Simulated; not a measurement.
# RuS2: one candidate structure, part 3 of 3

Where does RuS2 go from the start given, CaC2 type (I4/mmm, No. 139)?

DFT PBE, scalar-relativistic, plane waves, PAW.

## Step 4: Full relaxation

input.yaml reads:

```yaml
crystal:
  lattice:
    - [-1.4410443599, 1.4410443599, 6.7100380611]
    - [1.4410443599, -1.4410443599, 6.7100380611]
    - [1.4410443599, 1.4410443599, -6.7100380611]
  atoms:
    - { symbol: Ru, position: [0.0, 0.0, 0.0] }
    - { symbol: S, position: [0.6091033637, 0.6091033637, 0.0] }
    - { symbol: S, position: [0.3908966363, 0.3908966363, 0.0] }
basis:
  ecutwfc: 420
kpoints:
  mp_grid: { grid: [22, 22, 22] }
hamiltonian:
  xc: pbe
scf:
  occupations: { method: gaussian, width: 0.1 }
output:
  forces: true
  stress: true
  eigenvalues: true
relax:
  adjacent_minimum: "off"
  f_tol: 0.01
  max_steps: 80
  cell: { stress_tol: 0.05 }
```

Run with:

```
$ dft run input.yaml --threads 1 --pin off --max-ram 2560MiB --backend cpu --events-out ev --progress --plain --runs-dir out
```

What it wrote:

```text
Warning: RAYON_NUM_THREADS=1 ignored (pool sized by the plan → 1); use --threads N
basis.fft_grid_basis auto: the FFT boxes are laid along the combinations [[1, 0, 1], [0, 1, 1], [0, 0, 1]] of the cell's own vectors, 2.882, 2.882 and 7.013 Å long. The dense box has 20×20×48 points. Along the cell's own vectors, as sized, it would have 48×48×48, 5.76 times as many. Of the 16 symmetry operations that the crystal satisfies within crystal.symmetry.tolerance (time reversal apart; of a slab, those that keep its plane) the dense box along the cell's own vectors carries 16, and the one as laid loses 12 of those. basis.fft_grid_basis: typed keeps the cell's own vectors: state it where this run's energies or levels are differenced outside the engine with another run's, or held beside a run that keeps those vectors.
Engine: dft, aarch64-unknown-linux-gnu
Pseudopotentials: kind: paw
Pseudopotential: Ru, paw, valence charge 16, recommended cutoff 420 eV (normal), Ru.paw
Pseudopotential: S, paw, valence charge 6, recommended cutoff 420 eV (normal), S.paw
Functional definition: PBE
  parameter kappa = 0.804
  parameter beta = 0.06672455060314922
  exchange = pbe_x(kappa = kappa, mu = beta*pi^2/3)
  correlation = pbe_c(beta = beta)
Crystal: 3 atoms, lattice volume = 55.736 Å³
Basis set: ecut = 420 eV, 1099 PW (Γ), FFT grids on a1+a3, a2+a3, a3, exchange–correlation on 40×40×96 points (8 copies of the dense FFT grid, shifted against one another)
Bands: 18, of which v1, the nominal top of the filled ones, is band 14 counted from 1 (13 counted from 0)
Symmetry: 16 space group operations
Space group: I4/mmm (ITA 139), of the structure as read, at distance tolerance 3.8e-5 Å
k-points: 834 of 10648
Non-local potential: Ru, projectors of the file, l = 0: 3, l = 1: 2, l = 2: 2, l = 3: 1
Non-local potential: S, projectors of the file, l = 0: 2, l = 1: 2, l = 2: 2
PAW form: soft (Blöchl's): semilocal exchange-correlation on the pseudo side does not see the compensation charge
PAW one-centre angular grid: Ru, 590 points (default); XC on 64 Gauss nodes
PAW one-centre angular grid: S, 110 points (default); XC on 64 Gauss nodes
Initial density: superposition of atomic densities (neutral atoms: chi_scale 0, normalization atom), corrected by the library's trained network
Initial wavefunctions: pseudopotential atomic-orbital guess
Functional: x = pbe(κ = 0.804, μ = 0.2195149727645171), c = pbe(β = 0.06672455060314922)
SCF iter   1: F=—  HF=-7682.611575 eV  |F-HF|=—  |Δ(HF+E_count)|=         —  Δρ=8.20e-3  dr2=2.15e-2  ethr=1.77e-3  ⟨swp⟩=6.0  Hψ=81491  notcnv=0
preconditioner: auto → LDOS  [metal: Δε(μ)=0.000 eV  Ē_g=8.211 eV  σ=0.100 eV  W_gap=0.00  n_scr=12 (ndim 8)  ℏωp=22.2 eV  f_vac=0.139  D(μ)=2.79/eV (n_scr^D=22)  β→1.0]
SCF iter   2: F=—  HF=-7682.613548 eV  |F-HF|=—  |Δ(HF+E_count)|=   1.97e-3  Δρ=4.43e-3  dr2=9.37e-3  ethr=7.67e-5  ⟨swp⟩=2.0  Hψ=35966  notcnv=0
SCF iter   3: F=—  HF=-7682.610835 eV  |F-HF|=—  |Δ(HF+E_count)|=   2.71e-3  Δρ=8.57e-4  dr2=7.72e-4  ethr=3.35e-5  ⟨swp⟩=2.3  Hψ=27929  notcnv=0
SCF iter   4: F=—  HF=-7682.610691 eV  |F-HF|=—  |Δ(HF+E_count)|=   1.44e-4  Δρ=2.74e-4  dr2=1.77e-5  ethr=2.76e-6  ⟨swp⟩=2.0  Hψ=22726  notcnv=0
SCF iter   5: F=—  HF=-7682.610708 eV  |F-HF|=—  |Δ(HF+E_count)|=   1.68e-5  Δρ=4.37e-5  dr2=7.38e-7  ethr=6.33e-8  ⟨swp⟩=2.2  Hψ=26680  notcnv=0
SCF iter   6: F=-7682.610709 eV  HF=-7682.610709 eV  |F-HF|=3.04e-8  |Δ(HF+E_count)|=   1.47e-6  Δρ=9.17e-6  dr2=3.90e-8  ethr=3.57e-10  ⟨swp⟩=8.0  Hψ=81522  notcnv=0
SCF 1 converged in 6 iterations: F = -7682.610709 eV  dr2 = 3.90e-8
relax step   1: F+E_penalty+E_count = -7682.61070920 eV  Δ(F+E_penalty+E_count) = +0.000e0 eV  max|allowed force component| = 7.141e-2 eV/Å  Δτ_max = 0.0000 Å  P = +0.736 GPa  Ω = 55.736 Å³  (6 SCF iters, dr2 threshold 1.00e-7 eV, accepted)
Crystal: 3 atoms, lattice volume = 56.914 Å³
Basis set: ecut = 420 eV, 1115 PW (Γ), FFT grids on a1+a3, a2+a3, a3, exchange–correlation on 40×40×96 points (8 copies of the dense FFT grid, shifted against one another)
Initial density: handed on by an earlier stage of this run
Initial wavefunctions: those handed on with the density
iter 1 solved again at ethr=2.16e-5 eV; its pass at ethr=3.10e-3 eV (dr2=6.04e-3 eV) is discarded
SCF iter   1: F=—  HF=-7682.613517 eV  |F-HF|=—  |Δ(HF+E_count)|=         —  Δρ=2.33e-3  dr2=5.67e-3  ethr=2.16e-5  ⟨swp⟩=2.1  Hψ=100671  notcnv=0
preconditioner: auto → LDOS  [metal: Δε(μ)=0.002 eV  Ē_g=8.148 eV  σ=0.100 eV  W_gap=0.01  n_scr=12 (ndim 8)  ℏωp=22.0 eV  f_vac=0.148  D(μ)=2.91/eV (n_scr^D=22)  β→1.0]
SCF iter   2: F=—  HF=-7682.613563 eV  |F-HF|=—  |Δ(HF+E_count)|=   4.56e-5  Δρ=1.80e-3  dr2=4.71e-3  ethr=2.03e-5  ⟨swp⟩=2.9  Hψ=27619  notcnv=0
SCF iter   3: F=—  HF=-7682.612332 eV  |F-HF|=—  |Δ(HF+E_count)|=   1.23e-3  Δρ=2.49e-4  dr2=3.30e-5  ethr=1.68e-5  ⟨swp⟩=2.0  Hψ=21275  notcnv=0
SCF iter   4: F=—  HF=-7682.612474 eV  |F-HF|=—  |Δ(HF+E_count)|=   1.43e-4  Δρ=5.39e-5  dr2=1.38e-6  ethr=1.18e-7  ⟨swp⟩=2.2  Hψ=25045  notcnv=0
SCF iter   5: F=-7682.612474 eV  HF=-7682.612474 eV  |F-HF|=1.73e-8  |Δ(HF+E_count)|=   8.74e-8  Δρ=1.28e-5  dr2=7.17e-8  ethr=1.07e-9  ⟨swp⟩=7.1  Hψ=79972  notcnv=0
SCF 2 converged in 5 iterations: F = -7682.612474 eV  dr2 = 7.17e-8
relax step   2: F+E_penalty+E_count = -7682.61247439 eV  Δ(F+E_penalty+E_count) = -1.765e-3 eV  max|allowed force component| = 1.068e-1 eV/Å  Δτ_max = 0.0274 Å  P = -0.041 GPa  Ω = 56.914 Å³  energy of the carried Pulay correction = -1.682e-4 eV  (5 SCF iters, dr2 threshold 3.00e-7 eV, accepted)
Crystal: 3 atoms, lattice volume = 56.536 Å³
iter 1 solved again at ethr=3.27e-6 eV; its pass at ethr=3.10e-3 eV (dr2=9.16e-4 eV) is discarded
SCF iter   1: F=—  HF=-7682.614580 eV  |F-HF|=—  |Δ(HF+E_count)|=         —  Δρ=9.84e-4  dr2=8.45e-4  ethr=3.27e-6  ⟨swp⟩=2.6  Hψ=94235  notcnv=0
preconditioner: auto → LDOS  [metal: Δε(μ)=0.001 eV  Ē_g=8.160 eV  σ=0.100 eV  W_gap=0.00  n_scr=12 (ndim 8)  ℏωp=22.1 eV  f_vac=0.141  D(μ)=2.90/eV (n_scr^D=22)  β→1.0]
SCF iter   2: F=—  HF=-7682.614586 eV  |F-HF|=—  |Δ(HF+E_count)|=   6.62e-6  Δρ=6.96e-4  dr2=7.03e-4  ethr=3.02e-6  ⟨swp⟩=2.5  Hψ=25996  notcnv=0
SCF iter   3: F=—  HF=-7682.614404 eV  |F-HF|=—  |Δ(HF+E_count)|=   1.82e-4  Δρ=1.06e-4  dr2=5.33e-6  ethr=2.51e-6  ⟨swp⟩=2.0  Hψ=21314  notcnv=0
SCF iter   4: F=—  HF=-7682.614483 eV  |F-HF|=—  |Δ(HF+E_count)|=   7.87e-5  Δρ=2.31e-5  dr2=2.45e-7  ethr=1.07e-9  ⟨swp⟩=5.3  Hψ=86370  notcnv=0
SCF iter   5: F=-7682.614483 eV  HF=-7682.614483 eV  |F-HF|=6.82e-9  |Δ(HF+E_count)|=   1.03e-8  Δρ=5.94e-6  dr2=1.55e-8  ethr=8.75e-10  ⟨swp⟩=3.0  Hψ=63811  notcnv=0
SCF 3 converged in 5 iterations: F = -7682.614483 eV  dr2 = 1.55e-8
relax step   3: F+E_penalty+E_count = -7682.61448304 eV  Δ(F+E_penalty+E_count) = -2.009e-3 eV  max|allowed force component| = 4.323e-4 eV/Å  Δτ_max = 0.0118 Å  P = -0.002 GPa  Ω = 56.536 Å³  energy of the carried Pulay correction = -1.146e-4 eV  (5 SCF iters, dr2 threshold 3.00e-7 eV, accepted)
Initial wavefunctions: pseudopotential atomic-orbital guess (no wavefunctions were taken with the density)
iter 1 solved again at ethr=2.06e-7 eV; its pass at ethr=3.10e-3 eV (dr2=5.77e-5 eV) is discarded
SCF iter   1: F=—  HF=-7682.614515 eV  |F-HF|=—  |Δ(HF+E_count)|=         —  Δρ=2.84e-5  dr2=7.81e-8  ethr=2.06e-7  ⟨swp⟩=4.1  Hψ=133018  notcnv=0
preconditioner: auto → LDOS  [metal: Δε(μ)=0.000 eV  Ē_g=8.159 eV  σ=0.100 eV  W_gap=0.00  n_scr=12 (ndim 8)  ℏωp=22.1 eV  f_vac=0.141  D(μ)=2.89/eV (n_scr^D=22)  β→1.0]
SCF iter   2: F=—  HF=-7682.614598 eV  |F-HF|=—  |Δ(HF+E_count)|=   8.29e-5  Δρ=8.44e-6  dr2=1.78e-8  ethr=2.79e-10  ⟨swp⟩=2.8  Hψ=30288  notcnv=0
SCF iter   3: F=—  HF=-7682.614598 eV  |F-HF|=—  |Δ(HF+E_count)|=   8.55e-9  Δρ=1.94e-6  dr2=1.64e-9  ethr=6.36e-11  ⟨swp⟩=2.0  Hψ=26483  notcnv=0
SCF iter   4: F=—  HF=-7682.614598 eV  |F-HF|=—  |Δ(HF+E_count)|=   3.02e-9  Δρ=4.01e-7  dr2=1.60e-10  ethr=5.86e-12  ⟨swp⟩=2.3  Hψ=24242  notcnv=0
SCF iter   5: F=-7682.614598 eV  HF=-7682.614598 eV  |F-HF|=1.27e-11  |Δ(HF+E_count)|=  5.64e-11  Δρ=1.67e-7  dr2=1.90e-11  ethr=1.00e-12  ⟨swp⟩=7.9  Hψ=86409  notcnv=0
SCF 4 converged in 5 iterations: F = -7682.614598 eV  dr2 = 1.90e-11
relax step   4: F+E_penalty+E_count = -7682.61459763 eV  Δ(F+E_penalty+E_count) = -1.146e-4 eV  max|allowed force component| = 3.990e-4 eV/Å  Δτ_max = 0.0000 Å  P = -0.003 GPa  Ω = 56.536 Å³  stress off target by 3.27e-2 GPa  SCF on the basis re-selected at this cell (its energy is not comparable with the rows above)  (5 SCF iters)
basis re-selected at this cell: Δ(F+E_penalty+E_count) = -1.146e-4 eV, ΔP = -0.001 GPa vs the last step (what re-selecting the basis moved, of the pressure what is left beyond the Pulay correction that the steps carried, after the strain that the cell walked since its last selection, with what the two solves' SCF thresholds leave and, on support functions, any second-order correction that the steps lacked; it is no measure of the basis error at this ecutwfc). This SCF's stress stands 3.27e-2 GPa from its target on what of the cell is left free (relax.cell.stress_tol is 5.00e-2 GPa) and its largest allowed force component is 3.99e-4 eV/Å (relax.f_tol is 1.00e-2 eV/Å): within both
SCF converged after 5 iterations
Free energy (F): -7682.614598 eV
Harris-Foulkes:  -7682.614598 eV  (|F-HF|=1.27e-11)
Internal energy: -7682.600137 eV  (E = F + TS)
E sigma→0 (E₀):  -7682.607367 eV
Entropy (-TS):   -0.014460 eV (-4.820 meV/atom)
Fermi energy:    10.076306 eV
--- Per-component energies (eV) ---
  E_band       = -240.961295
  E_kinetic    = 727.244879
  E_local      = -3664.852356  (includes V_loc(G=0)·N_el)
  E_nonlocal   = 402.581671
  E_hartree    = 1469.592276
  E_xc         = -383.784654
  E_vxc        = -412.890711  (∫ρ·V_xc dr)
  E_paw        = -4661.772290  (= ΣΔE_a)
  E_vpaw       = -232.229248  (= ΣTr[D̂ρ^β])
  E_aug_tail   = -0.000171  (compensation charges beyond the density's cutoff)
  E_ewald      = -1571.609491
  E_smearing   = -0.014460  (= −TS)
  E_closure    = 0.000000  (closes the sum)
  Σ components = -7682.614598   (vs F -7682.614598, Δ=0.00e0)
--- Forces (eV/Å), atoms counted from 1 ---
  atom   1  Ru     0.00000000     0.00000000     0.00000000
  atom   2  S      0.00000000     0.00000000     0.00039903
  atom   3  S      0.00000000     0.00000000    -0.00039903
  max |Σ_I F_I| component: 1.63e-19 eV/Å
--- Stress (GPa, compression-positive) ---
       -0.021136       0.000000       0.000000
        0.000000      -0.021136      -0.000000
        0.000000       0.000000       0.032652
  P = ⅓ Tr σ = -0.0032 GPa (-0.032 kbar)
--- Band table (eV; the first three rows and the last of 834) ---
  k-point 0: bands = ["-63.3612", "-33.2941", "-33.2941", "-33.2863", "-5.8146", "-4.2061", "2.7438", "5.2471", "6.6893", "6.6893", "7.9424", "8.2854", "8.9934", "9.3712", "9.3712", "12.6944", "12.6944", "15.3235"]
  k-point 1: bands = ["-63.3603", "-33.2996", "-33.2990", "-33.2849", "-5.7546", "-4.1756", "2.8137", "5.2503", "6.5748", "6.6501", "8.0551", "8.1751", "8.5438", "9.3332", "9.7146", "12.4136", "12.6011", "15.4572"]
  k-point 2: bands = ["-63.3575", "-33.3158", "-33.3135", "-33.2808", "-5.5789", "-4.0834", "3.0173", "5.2562", "6.2573", "6.5938", "7.4962", "8.2986", "8.3369", "9.2358", "10.0304", "11.7553", "12.3875", "15.7526"]
  k-point 833: bands = ["-63.3612", "-33.2940", "-33.2940", "-33.2862", "-5.7706", "-4.2941", "3.0817", "5.2467", "6.6960", "6.6960", "6.8940", "8.7250", "8.9934", "9.3418", "9.3418", "12.7463", "12.7463", "16.8369"]
--- Relaxed structure (3 steps of the walk, 3 accepted, 1 SCFs on fresh bases) ---
  F+E_penalty+E_count = -7682.61459763 eV   max|allowed force component| = 3.990e-4 eV/Å   (the final SCF, on the basis selected at the relaxed cell)
  cell:  # Å, volume = 56.5359 Å³
    - [-1.4501314504998, 1.4501314504998, 6.72124823924621]
    - [1.4501314504998, -1.4501314504998, 6.72124823924621]
    - [1.4501314504998, 1.4501314504998, -6.72124823924621]
  atoms:
    - { symbol: Ru, position: [-4.3087770396651266e-20, -4.3087770396651266e-20, 8.108295741835711e-36] }
    - { symbol: S, position: [0.6079408311026304, 0.6079408311026304, 2.5942060824783758e-36] }
    - { symbol: S, position: [0.3920591688973695, 0.3920591688973695, 2.3335510988462794e-37] }
```

Run time: 3.2 min. Hardware: 1 thread of Arm Neoverse V1, shared host; peak memory 0.92 GiB.

Step by step:

```csv
step,E - E(step 1) (eV/cell),largest force component (eV/Å),pressure (GPa),volume (Å³)
1,0.0000,0.0714,0.74,55.74
2,-0.0018,0.1068,-0.04,56.91
3,-0.0038,0.0004,0.00,56.54
4,-0.0039,0.0004,0.00,56.54
```

Step 1 is the start. Step 4 repeats the geometry before it on a plane-wave basis chosen anew for that cell, so its energy need not be comparable with the rows above.

Lengths and angles in the start's conventional setting:

|  | before | after | change |
| --- | --- | --- | --- |
| a (Å) | 2.882 | 2.900 | +0.6 % |
| b (Å) | 2.882 | 2.900 | +0.6 % |
| c (Å) | 13.420 | 13.442 | +0.2 % |
| volume (Å³/atom) | 18.58 | 18.85 | +1.4 % |
| shortest distance (Å) | 2.509 | 2.512 | +0.1 % |
| space group (0.01 Å) | I4/mmm | I4/mmm | same |

Forces and stress were held to the start's 16 operations: a distortion of lower symmetry was not tested.

## Step 5: Results

This closing draws on all 3 parts. Changes of volume or cell count from the first structure of part 1.

Formation energies count from the elements, computed with the same settings in runs not shown here.

| quantity | value |
| --- | --- |
| cell (conventional) | a = 2.900 Å, b = 2.900 Å, c = 13.442 Å, α = 90.00°, β = 90.00°, γ = 90.00° |
| space group | I4/mmm (No. 139) |
| volume | 18.85 Å³/atom |
| gap on the mesh | none (metal) |
| formation energy from the elements | +0.067 eV/atom |

What this shows: The space group stayed I4/mmm, and from the first guess the volume went from 15.28 to 18.85 Å³/atom. The formation energy of +0.07 eV/atom is positive, so the elements lie lower than this structure; another structure of the compound can lie lower. Where forces pass 15 eV/Å atoms stand far too close, the PAW spheres overlap strongly and those numbers are rough.
